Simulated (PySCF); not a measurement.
# CoH₆S₆ (-2): ligand-field states

What do calculations give for the ligand-field states of CoH₆S₆ (-2)?

Computed with PySCF 2.14.0 and routines of our own; the level stands in each step. Atoms count from 0.

### Step 1. The starting structure

13 atoms, charge -2, states of the metal's open shell are computed; geometry from: model geometry, bond lengths from ionic radii.

### Step 2. Ligand-field states: state-averaged CASSCF in water

What the job is given:

```
{"job": {"kind": "lf", "basis": {"metal": "x2c-TZVPall", "ligand": "x2c-SVPall"}, "nevpt": true, "solvent": "water"}, "charge": -2, "metal": "Co", "open_shell": "d5"}
Co     0.000000     0.000000     0.000000
S      0.000000     0.000000     2.270000
H      1.320000     0.000000     2.520000
S      0.000000     0.000000    -2.270000
H     -1.320000     0.000000    -2.520000
S      2.270000     0.000000     0.000000
H      2.520000     1.320000     0.000000
S     -2.270000     0.000000     0.000000
H     -2.520000    -1.320000     0.000000
S      0.000000     2.270000     0.000000
H      0.000000     2.520000     1.320000
S     -0.000000    -2.270000     0.000000
H     -0.000000    -2.520000    -1.320000
```

Method: state-averaged CASSCF of the metal d shell, SC-NEVPT2 on the averaged canonical orbitals, state-interaction spin-orbit coupling.

Run with:

```bash
$ OMP_NUM_THREADS=1 python lf_run.py task.json out
```

This one command runs all jobs of the session in turn.

What it wrote:

```text
basis functions 186, electrons 131, active (5e, 5o)
stage 1: DIIS on the effective Fock matrix, level shift 0.30
cycle   1  E = -3774.7085981727  dE = -3.775e+03  max|g| = 4.274e+00
cycle   2  E = -3781.2279178375  dE = -6.519e+00  max|g| = 2.321e+00
cycle   3  E = -3782.6436598242  dE = -1.416e+00  max|g| = 2.243e+00
cycle   4  E = -3784.9852722503  dE = -2.342e+00  max|g| = 6.189e-01
cycle   5  E = -3785.2702278698  dE = -2.850e-01  max|g| = 2.815e-01
cycle   6  E = -3784.4598227698  dE =  8.104e-01  max|g| = 7.879e-01
cycle   7  E = -3785.3919442264  dE = -9.321e-01  max|g| = 3.046e-01
cycle   8  E = -3785.2049671181  dE =  1.870e-01  max|g| = 3.659e-01
cycle   9  E = -3785.2908388651  dE = -8.587e-02  max|g| = 2.697e-01
cycle  10  E = -3785.1095968242  dE =  1.812e-01  max|g| = 4.828e-01
cycle  11  E = -3784.8560867197  dE =  2.535e-01  max|g| = 7.782e-01
cycle  12  E = -3784.1622460169  dE =  6.938e-01  max|g| = 9.467e-01
cycle  13  E = -3783.2552834891  dE =  9.070e-01  max|g| = 1.186e+00
cycle  14  E = -3782.6100933217  dE =  6.452e-01  max|g| = 1.476e+00
cycle  15  E = -3782.4807686753  dE =  1.293e-01  max|g| = 1.738e+00
stage 2: quasi-Newton rotations from the point of smallest gradient
cycle  17  E = -3785.5053452701  dE = -2.145e-01  max|g| = 3.171e-01
cycle  18  E = -3785.7862269096  dE = -2.809e-01  max|g| = 2.859e-01
cycle  20  E = -3785.9662458233  dE = -1.800e-01  max|g| = 2.097e-01
cycle  21  E = -3785.9904509951  dE = -2.421e-02  max|g| = 2.805e-01
cycle  22  E = -3786.0501706780  dE = -5.972e-02  max|g| = 1.881e-01
cycle  23  E = -3786.0829185903  dE = -3.275e-02  max|g| = 3.719e-02
cycle  24  E = -3786.0881545402  dE = -5.236e-03  max|g| = 3.875e-02
cycle  25  E = -3786.0898548065  dE = -1.700e-03  max|g| = 1.373e-02
cycle  26  E = -3786.0903143643  dE = -4.596e-04  max|g| = 5.650e-03
cycle  27  E = -3786.0904443539  dE = -1.300e-04  max|g| = 4.524e-03
cycle  28  E = -3786.0904724355  dE = -2.808e-05  max|g| = 9.801e-04
cycle  29  E = -3786.0904754237  dE = -2.988e-06  max|g| = 5.607e-04
cycle  30  E = -3786.0904764346  dE = -1.011e-06  max|g| = 1.816e-04
cycle  31  E = -3786.0904766172  dE = -1.827e-07  max|g| = 1.328e-04
cycle  32  E = -3786.0904766667  dE = -4.953e-08  max|g| = 7.643e-05
cycle  33  E = -3786.0904766849  dE = -1.814e-08  max|g| = 2.980e-05
cycle  34  E = -3786.0904766885  dE = -3.603e-09  max|g| = 1.287e-05
cycle  35  E = -3786.0904766889  dE = -3.870e-10  max|g| = 7.799e-06
converged average energy = -3786.0904766889

 mult deg   label        CASSCF/cm-1   NEVPT2/cm-1
   2   2   2Eg                 0.0           0.0
   2   1   2Ag              -130.6       14121.2
   4   2   4Eg            -25302.0       30113.1
   4   1   4Ag            -25411.7       30242.8
   2   1   2Ag            -11820.4       30424.9
   2   2   2Eg            -11537.0       31927.0
   4   2   4Eg            -19945.2       35244.4
   4   1   4Ag            -20191.6       35575.5
   2   2   2Eg            -10011.9       37921.0
   2   2   2Eg            -17159.0       38468.2
   2   1   2Ag            -17265.0       38566.0
   2   1   2Ag            -10084.6       44155.4
   2   1   2Ag            -11621.9       44404.4
   2   1   2Ag              -214.2       49441.3
   2   2   2Eg             -7764.5       50880.5
   2   2   2Eg             -5210.5       53922.3
   2   1   2Ag             -5029.8       53922.8
   6   1   6Ag            -35774.5       60414.9
   4   2   4Eg            -17473.3       72267.1
   4   1   4Ag            -19045.8       72457.9
   2   1   2Ag            -10162.9       75195.0
   4   1   4Ag             -8439.2       76148.4
   2   2   2Eg             -1859.6       80610.1
   2   2   2Eg             24337.3       82525.6
   2   1   2Ag              7437.6       83019.0
   2   2   2Eg              4317.0       84137.7
   2   1   2Ag              4447.7       84329.9
   4   2   4Eg             -7081.7       84363.6
   4   1   4Ag             -6980.3       84395.1
   4   2   4Eg             -7344.0       84853.8
   2   2   2Eg              2351.4       87274.5
   2   1   2Ag              -874.7       88060.6
   2   2   2Eg              -857.1       88141.0
   2   2   2Eg              4055.5       90256.4
   2   1   2Ag              4061.8       90840.1
   2   1   2Ag              4658.4       90874.0
   2   1   2Ag              4976.7       91169.7
   2   2   2Eg              4971.7       91195.7
   2   2   2Eg             11557.0       92657.1
   4   1   4Ag              6347.6       95330.9
   4   2   4Eg              6774.6       95690.7
   2   2   2Eg             72974.2       96469.1
   4   1   4Ag             31636.4       97524.1
   4   2   4Eg             31676.1       98223.5
   4   1   4Ag             26393.8       98603.1
   2   2   2Eg            101633.9       98635.8
   2   2   2Eg             42638.7       98691.0
   4   2   4Eg             26222.8       98845.3
   2   1   2Ag             42445.5       98998.1
   2   1   2Ag             17073.2      100102.3
   2   2   2Eg             17468.7      100566.7
   2   2   2Eg             18515.0      101225.3
   2   1   2Ag             18716.8      101400.1
   2   1   2Ag             34986.0      101714.7
   2   2   2Eg             34970.7      101793.5
   2   1   2Ag             32197.6      103494.7
   2   1   2Ag             46237.1      103552.4
   2   2   2Eg             46416.8      103692.3
   2   2   2Eg             32672.5      104120.8
   2   2   2Eg             53856.3      104424.3

spin-orbit levels / cm-1
      0.00  x2  2Eg 1.00
    245.42  x2  2Eg 1.00
  14241.60  x2  2Ag 1.00
  30059.27  x2  4Eg 0.68 4Ag 0.20 2Ag 0.10
  30077.37  x2  4Eg 0.70 4Ag 0.19 2Ag 0.10
  30126.12  x2  4Eg 0.84 4Ag 0.15
  30287.89  x2  4Eg 0.95
  30377.06  x2  4Ag 0.84 4Eg 0.15
  30442.32  x2  4Eg 0.62 4Ag 0.35 2Ag 0.03
  30683.16  x2  2Ag 0.73 4Ag 0.24 4Eg 0.03
  32038.57  x2  2Eg 0.98
  32085.22  x2  2Eg 0.99
  35313.81  x2  4Eg 1.00
  35341.64  x2  4Eg 0.99
  35375.25  x2  4Eg 0.98
  35423.85  x2  4Eg 0.98
  35686.68  x2  4Ag 0.98
  35695.95  x2  4Ag 0.96
  38013.10  x2  2Eg 0.98
  38190.56  x2  2Eg 0.97
  38499.46  x2  2Eg 0.99
  38571.83  x2  2Eg 0.50 2Ag 0.50
  38835.48  x2  2Ag 0.50 2Eg 0.50
  44286.27  x2  2Ag 0.94 2Ag 0.05
  44564.91  x2  2Ag 0.94 2Ag 0.05
  49567.01  x2  2Ag 0.99
  51011.91  x2  2Eg 1.00
  51028.29  x2  2Eg 1.00
  53982.10  x2  2Ag 0.64 2Eg 0.36
  53997.36  x2  2Eg 1.00
```

Run time: 36 s. Hardware: 1 thread of Arm Neoverse V1, shared host; peak memory 0.52 GiB.

Warnings kept with the result: an active orbital is not mainly the metal shell.

An active orbital is only 50 % metal, under the run's own bar for a metal shell, so levels, ζ, ground spin and magnetism of this run may not be those of the metal's shell and are not read here.

### Step 3. Ligand-field states: state-averaged CASSCF (axial bond length × 0.9) in water

What the job is given:

```
{"job": {"kind": "lf", "basis": {"metal": "x2c-TZVPall", "ligand": "x2c-SVPall"}, "nevpt": true, "solvent": "water", "reuse": true}, "charge": -2, "metal": "Co", "open_shell": "d5"}
Co     0.000000     0.000000     0.000000
S      0.000000     0.000000     2.043000
H      1.320000     0.000000     2.293000
S      0.000000     0.000000    -2.043000
H     -1.320000     0.000000    -2.293000
S      2.270000     0.000000     0.000000
H      2.520000     1.320000     0.000000
S     -2.270000     0.000000     0.000000
H     -2.520000    -1.320000     0.000000
S      0.000000     2.270000     0.000000
H      0.000000     2.520000     1.320000
S     -0.000000    -2.270000     0.000000
H     -0.000000    -2.520000    -1.320000
```

Method: state-averaged CASSCF of the metal d shell, SC-NEVPT2 on the averaged canonical orbitals, state-interaction spin-orbit coupling.

What it wrote:

```text
basis functions 186, electrons 131, active (5e, 5o)
start from the orbitals of the previous structure
stage 1: DIIS on the effective Fock matrix, level shift 0.30
cycle   1  E = -3780.1280688021  dE = -3.780e+03  max|g| = 6.529e+00
cycle   2  E = -3784.5297071346  dE = -4.402e+00  max|g| = 6.074e-01
cycle   3  E = -3785.3219698683  dE = -7.923e-01  max|g| = 9.364e-01
cycle   4  E = -3784.7535446843  dE =  5.684e-01  max|g| = 6.242e-01
cycle   5  E = -3784.9909378089  dE = -2.374e-01  max|g| = 5.846e-01
cycle   6  E = -3784.5576051341  dE =  4.333e-01  max|g| = 9.599e-01
cycle   7  E = -3783.7789308264  dE =  7.787e-01  max|g| = 1.272e+00
cycle   8  E = -3783.1335723191  dE =  6.454e-01  max|g| = 1.569e+00
cycle   9  E = -3782.8292280976  dE =  3.043e-01  max|g| = 1.725e+00
cycle  10  E = -3782.6966210261  dE =  1.326e-01  max|g| = 1.785e+00
...
cycle  37  E = -3786.0135252912  dE = -3.948e-04  max|g| = 2.570e-03
cycle  38  E = -3786.0135879992  dE = -6.271e-05  max|g| = 9.677e-04
cycle  39  E = -3786.0136063922  dE = -1.839e-05  max|g| = 4.153e-04
cycle  40  E = -3786.0136101040  dE = -3.712e-06  max|g| = 3.671e-04
cycle  41  E = -3786.0136113758  dE = -1.272e-06  max|g| = 1.670e-04
cycle  42  E = -3786.0136117270  dE = -3.513e-07  max|g| = 7.127e-05
cycle  43  E = -3786.0136118251  dE = -9.806e-08  max|g| = 3.753e-05
cycle  44  E = -3786.0136118509  dE = -2.577e-08  max|g| = 2.193e-05
cycle  45  E = -3786.0136118589  dE = -7.994e-09  max|g| = 1.564e-05
cycle  46  E = -3786.0136118593  dE = -3.756e-10  max|g| = 5.260e-05
cycle  47  E = -3786.0136118611  dE = -1.832e-09  max|g| = 3.057e-06
converged average energy = -3786.0136118611

 mult deg   label        CASSCF/cm-1   NEVPT2/cm-1
   2   1   2Ag                 0.0           0.0
   2   1   2Ag           -108539.8       64527.3
   2   1   2Ag           -109854.6       70151.7
   2   1   2Ag           -100465.3       78650.1
   4   1   4Ag           -115186.4       88267.5
   2   1   2Ag           -106052.2       88844.8
   2   1   2Ag            -98681.8       92016.6
   4   1   4Ag           -110544.5       96290.7
   4   1   4Ag           -103051.6       98612.6
   4   1   4Ag           -106815.6      100646.8
   2   1   2Ag           -101699.2      102814.5
   2   1   2Ag            -97562.9      102839.8
   4   1   4Ag           -120027.3      111197.8
   2   1   2Ag            -91232.9      111424.0
   2   1   2Ag            -92378.2      113533.0
   2   1   2Ag            -90467.5      113767.3
   2   1   2Ag            -89741.5      114500.2
   2   1   2Ag            -89370.3      116949.4
   4   1   4Ag           -106095.3      117265.2
   2   1   2Ag            -96188.4      118282.9
   2   1   2Ag           -111236.6      118807.2
   2   1   2Ag            -96126.4      119900.3
   2   1   2Ag            -91385.7      121743.9
   2   1   2Ag           -104850.8      123036.7
   2   1   2Ag           -103965.6      125582.6
   6   1   6Ag           -117489.4      128189.0
   4   1   4Ag           -104398.9      135908.0
   2   1   2Ag            -83141.5      136122.6
   2   1   2Ag            -89218.6      138346.9
   2   1   2Ag            -87987.0      138482.4
   2   1   2Ag            -86211.3      138843.1
   4   1   4Ag            -90667.7      139481.3
   4   1   4Ag           -100478.5      141096.1
   4   1   4Ag            -98407.9      141438.1
   2   1   2Ag            -92155.2      141791.6
   2   1   2Ag             -1265.2      141842.3
   4   1   4Ag            -90094.0      141874.9
   2   1   2Ag            -84333.0      144648.7
   2   1   2Ag            -84911.4      145844.2
   2   1   2Ag            -67893.9      146658.8
   2   1   2Ag            -86616.1      147498.5
   2   1   2Ag            -79736.8      148311.7
   4   1   4Ag            -92471.4      149162.1
   4   1   4Ag            -83842.5      149910.3
   2   1   2Ag            -78679.3      150369.0
   2   1   2Ag            -75250.6      151083.0
   2   1   2Ag            -82152.2      151304.0
   2   1   2Ag            -76865.5      151427.3
   2   1   2Ag            -77622.1      151735.7
   2   1   2Ag            -86354.8      151868.1
   4   1   4Ag            -89557.1      152037.3
   4   1   4Ag            -89575.0      152133.2
   2   1   2Ag            -80094.3      155334.2
   2   1   2Ag            -16193.2      155949.8
   2   1   2Ag            -72819.0      156956.9
   2   1   2Ag            -80049.0      158109.4
   2   1   2Ag            -78483.6      158313.9
   2   1   2Ag            -58693.0      158731.5
   2   1   2Ag            -69444.4      159300.5
   2   1   2Ag            -62789.3      161776.3

spin-orbit levels / cm-1
      0.00  x2  2Ag 1.00
  64508.91  x2  2Ag 1.00
  70137.21  x2  2Ag 1.00
  78641.76  x2  2Ag 1.00
  88246.01  x2  4Ag 1.00
  88257.18  x2  4Ag 0.99
  88832.72  x2  2Ag 0.99
  92011.80  x2  2Ag 0.99
  96280.15  x2  4Ag 1.00
  96290.44  x2  4Ag 1.00
  98580.74  x2  4Ag 0.99
  98604.15  x2  4Ag 1.00
 100640.67  x2  4Ag 1.00
 100661.62  x2  4Ag 0.99
 102686.44  x2  2Ag 0.55 2Ag 0.45
 102954.39  x2  2Ag 0.55 2Ag 0.44
 111175.44  x2  4Ag 0.99
 111190.08  x2  4Ag 0.99
 111408.03  x2  2Ag 0.98
 113508.51  x2  2Ag 0.96
 113768.87  x2  2Ag 0.97
 114520.39  x2  2Ag 0.98
 116915.88  x2  2Ag 0.91 4Ag 0.08
 117260.80  x2  4Ag 0.99
 117292.76  x2  4Ag 0.91 2Ag 0.08
 118231.03  x2  2Ag 0.88 2Ag 0.10
 118833.40  x2  2Ag 0.87 2Ag 0.11
 119936.68  x2  2Ag 0.97
 121740.36  x2  2Ag 0.99
 123048.21  x2  2Ag 0.99
```

Wall time 37 s (1 thread of Arm Neoverse V1, shared host); peak memory 0.55 GiB.

Warnings kept with the result: an active orbital is not mainly the metal shell.

An active orbital is only 52 % metal, under the run's own bar for a metal shell, so levels, ζ, ground spin and magnetism of this run may not be those of the metal's shell and are not read here.

### Step 4. Ligand-field states: state-averaged CASSCF (axial bond length × 0.95) in water

The job, as its differences from that of step 3:

```diff
@@ -2,6 +2,6 @@
 Co     0.000000     0.000000     0.000000
-S      0.000000     0.000000     2.043000
-H      1.320000     0.000000     2.293000
-S      0.000000     0.000000    -2.043000
-H     -1.320000     0.000000    -2.293000
+S      0.000000     0.000000     2.156500
+H      1.320000     0.000000     2.406500
+S      0.000000     0.000000    -2.156500
+H     -1.320000     0.000000    -2.406500
 S      2.270000     0.000000     0.000000
```

With the program's defaults for keys left out, this is: state-averaged CASSCF of the metal d shell, SC-NEVPT2 on the averaged canonical orbitals, state-interaction spin-orbit coupling.

What it wrote:

```text
basis functions 186, electrons 131, active (5e, 5o)
start from the orbitals of the previous structure
stage 1: DIIS on the effective Fock matrix, level shift 0.30
cycle   1  E = -3783.1815693171  dE = -3.783e+03  max|g| = 5.858e+00
cycle   2  E = -3784.9014666423  dE = -1.720e+00  max|g| = 5.808e-01
cycle   3  E = -3784.7670662385  dE =  1.344e-01  max|g| = 1.375e+00
cycle   4  E = -3785.7020611640  dE = -9.350e-01  max|g| = 3.026e-01
cycle   5  E = -3784.9613330101  dE =  7.407e-01  max|g| = 8.942e-01
cycle   6  E = -3784.4223749421  dE =  5.390e-01  max|g| = 1.204e+00
cycle   7  E = -3784.2114048730  dE =  2.110e-01  max|g| = 1.148e+00
cycle   8  E = -3784.0663017408  dE =  1.451e-01  max|g| = 1.198e+00
cycle   9  E = -3783.9059975648  dE =  1.603e-01  max|g| = 1.262e+00
cycle  10  E = -3783.8705780187  dE =  3.542e-02  max|g| = 1.274e+00
cycle  11  E = -3783.9343968273  dE = -6.382e-02  max|g| = 1.250e+00
cycle  12  E = -3784.1141749302  dE = -1.798e-01  max|g| = 1.186e+00
cycle  13  E = -3784.4313884057  dE = -3.172e-01  max|g| = 1.078e+00
cycle  14  E = -3785.1064665185  dE = -6.751e-01  max|g| = 7.680e-01
cycle  15  E = -3785.9825743367  dE = -8.761e-01  max|g| = 1.235e-01
stage 2: quasi-Newton rotations from the point of smallest gradient
cycle  17  E = -3786.0186178528  dE = -3.604e-02  max|g| = 7.254e-02
cycle  19  E = -3786.0272343437  dE = -8.616e-03  max|g| = 3.012e-02
cycle  20  E = -3786.0336324600  dE = -6.398e-03  max|g| = 4.876e-02
cycle  21  E = -3786.0391139484  dE = -5.481e-03  max|g| = 1.927e-02
cycle  22  E = -3786.0437723819  dE = -4.658e-03  max|g| = 2.910e-02
cycle  23  E = -3786.0541045760  dE = -1.033e-02  max|g| = 3.519e-02
cycle  25  E = -3786.0558951158  dE = -1.791e-03  max|g| = 6.317e-02
cycle  26  E = -3786.0602472252  dE = -4.352e-03  max|g| = 2.815e-02
cycle  27  E = -3786.0615924393  dE = -1.345e-03  max|g| = 5.757e-03
cycle  28  E = -3786.0619172362  dE = -3.248e-04  max|g| = 5.768e-03
cycle  29  E = -3786.0619986584  dE = -8.142e-05  max|g| = 1.805e-03
cycle  30  E = -3786.0620179750  dE = -1.932e-05  max|g| = 8.467e-04
cycle  31  E = -3786.0620237584  dE = -5.783e-06  max|g| = 5.560e-04
cycle  32  E = -3786.0620258633  dE = -2.105e-06  max|g| = 2.668e-04
cycle  33  E = -3786.0620262821  dE = -4.188e-07  max|g| = 7.569e-05
cycle  34  E = -3786.0620263796  dE = -9.752e-08  max|g| = 4.941e-05
cycle  35  E = -3786.0620263969  dE = -1.729e-08  max|g| = 1.645e-05
cycle  36  E = -3786.0620264003  dE = -3.397e-09  max|g| = 6.026e-06
converged average energy = -3786.0620264003

 mult deg   label        CASSCF/cm-1   NEVPT2/cm-1
   2   1   2Ag                 0.0           0.0
   2   1   2Ag            -98423.3      388068.6
   2   1   2Ag           -112077.6      391126.1
   2   1   2Ag           -108319.0      397322.0
   2   1   2Ag           -110363.5      398914.5
   4   1   4Ag           -122900.3      407096.5
   2   1   2Ag           -111004.6      408535.1
   4   1   4Ag           -119489.5      411653.1
   2   1   2Ag           -101448.6      412599.5
   4   1   4Ag           -117958.2      412799.6
   2   1   2Ag           -114855.1      413708.7
   4   1   4Ag           -114858.2      414341.8
   2   1   2Ag           -110230.9      416715.3
   4   1   4Ag           -125797.5      417727.8
   2   1   2Ag            -99787.7      417868.6
   2   1   2Ag           -105544.8      418925.3
   2   1   2Ag           -108565.8      422538.1
   4   1   4Ag           -116547.6      423799.2
   2   1   2Ag           -102825.1      424760.6
   2   1   2Ag           -117348.8      425695.7
   2   1   2Ag           -100927.0      427398.9
   2   1   2Ag           -103558.0      428333.6
   2   1   2Ag           -110754.1      430345.6
   2   1   2Ag           -105087.3      435349.7
   2   1   2Ag           -101258.1      435856.8
   6   1   6Ag           -129781.8      441660.5
   2   1   2Ag            -95883.5      450160.3
   4   1   4Ag           -113022.1      452489.9
   4   1   4Ag           -112776.9      454111.2
   4   1   4Ag           -111008.9      454286.7
   2   1   2Ag            -96605.3      454787.7
   2   1   2Ag            -97777.3      458772.5
   2   1   2Ag           -103931.8      459850.4
   4   1   4Ag           -100118.9      460777.4
   4   1   4Ag           -101834.5      463385.1
   2   1   2Ag            -74119.9      463462.2
   4   1   4Ag           -101647.0      463565.4
   4   1   4Ag           -102735.3      464445.9
   4   1   4Ag           -101492.2      465518.6
   2   1   2Ag            -95366.2      465682.9
   4   1   4Ag           -101299.0      465883.8
   2   1   2Ag            -97013.4      466066.5
   2   1   2Ag            -88414.2      466607.2
   2   1   2Ag            -92839.1      467470.4
   2   1   2Ag            -93378.2      467785.9
   2   1   2Ag            -96499.9      467876.2
   2   1   2Ag            -70500.4      468151.5
   2   1   2Ag            -91320.3      469334.4
   2   1   2Ag            -90243.8      469778.5
   2   1   2Ag            -93076.0      469995.1
   2   1   2Ag            -89314.7      471149.8
   2   1   2Ag            -88682.9      471253.6
   2   1   2Ag            -90429.0      471262.8
   2   1   2Ag            -90003.9      471831.0
   2   1   2Ag            -91169.0      471931.6
   2   1   2Ag            -82381.1      472928.2
   2   1   2Ag            -86926.4      474494.7
   2   1   2Ag            -87062.4      475628.6
   2   1   2Ag            -80931.3      475741.3
   4   1   4Ag            -88532.9      476212.0

spin-orbit levels / cm-1
      0.00  x2  2Ag 1.00
 388052.71  x2  2Ag 1.00
 391103.05  x2  2Ag 1.00
 397294.55  x2  2Ag 0.99
 398898.85  x2  2Ag 0.99
 407068.27  x2  4Ag 0.99
 407083.16  x2  4Ag 0.99
 408519.83  x2  2Ag 0.99
 411616.41  x2  4Ag 0.99
 411635.80  x2  4Ag 0.99
 412578.91  x2  2Ag 0.97
 412773.89  x2  4Ag 0.99
 412793.87  x2  4Ag 0.98
 413695.47  x2  2Ag 0.99
 414316.66  x2  4Ag 0.99
 414349.05  x2  4Ag 0.99
 416691.24  x2  2Ag 0.94 4Ag 0.03
 417607.23  x2  4Ag 0.62 2Ag 0.34 2Ag 0.03
 417716.17  x2  4Ag 0.99
 418017.85  x2  2Ag 0.63 4Ag 0.34
 418949.74  x2  2Ag 0.97
 422528.95  x2  2Ag 0.98
 423787.63  x2  4Ag 0.98
 423809.64  x2  4Ag 0.98
 424770.05  x2  2Ag 0.99
 425685.37  x2  2Ag 0.99
 427408.45  x2  2Ag 0.99
 428350.21  x2  2Ag 0.99
 430350.71  x2  2Ag 1.00
 435346.35  x2  2Ag 0.98
```

Run time: 31 s. Hardware: 1 thread of Arm Neoverse V1, shared host; peak memory 0.52 GiB.

Warnings kept with the result: an active orbital is not mainly the metal shell.

An active orbital is only 51 % metal, under the run's own bar for a metal shell, so levels, ζ, ground spin and magnetism of this run may not be those of the metal's shell and are not read here.

[end of part 1 of 2]
